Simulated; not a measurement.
A run of the program is set up as follows.

Contents of input.yaml:

```yaml
crystal:
  lattice:
    - [0.0, 2.74797926, 2.74797926]
    - [2.74797926, 0.0, 2.74797926]
    - [2.74797926, 2.74797926, 0.0]
  atoms:
    - { symbol: W, position: [0.0, 0.0, 0.0] }
    - { symbol: Au, position: [0.75, 0.75, 0.75] }
hamiltonian:
  xc: pbe
  pseudopotentials: { kind: paw }
kpoints:
  mp_grid: { grid: [8, 8, 8] }
scf:
  occupations: { method: gaussian, width: 0.014 }
output:
  forces: true
  stress: true
  eigenvalues: true
  write_density: true
  write_potential: true
  elf: true
  volumetric_format: npy
```

Potentials or basis: built-in PAW.

The run is started by

```sh
$ dft run input.yaml --threads 2 --pin off --max-ram 5632MiB --backend cpu --events-out ev --progress --plain --runs-dir out
```

Question: Predict the pressure.

Answer: 32.7 GPa.

Question: What does it give for the band gap on the k mesh?

Answer: None (metal or under the smearing width).

Caveat: the pressure on the cell as given is tens of GPa. Spin-orbit coupling is left out, which matters for the levels of Au, W.

Run time: the PBE single point behind this (2 atoms in its input) took 1.5 s of wall time on 2 threads of Arm Neoverse V2, with a peak memory of 0.32 GiB. The host was shared with other jobs. The program was a development build.
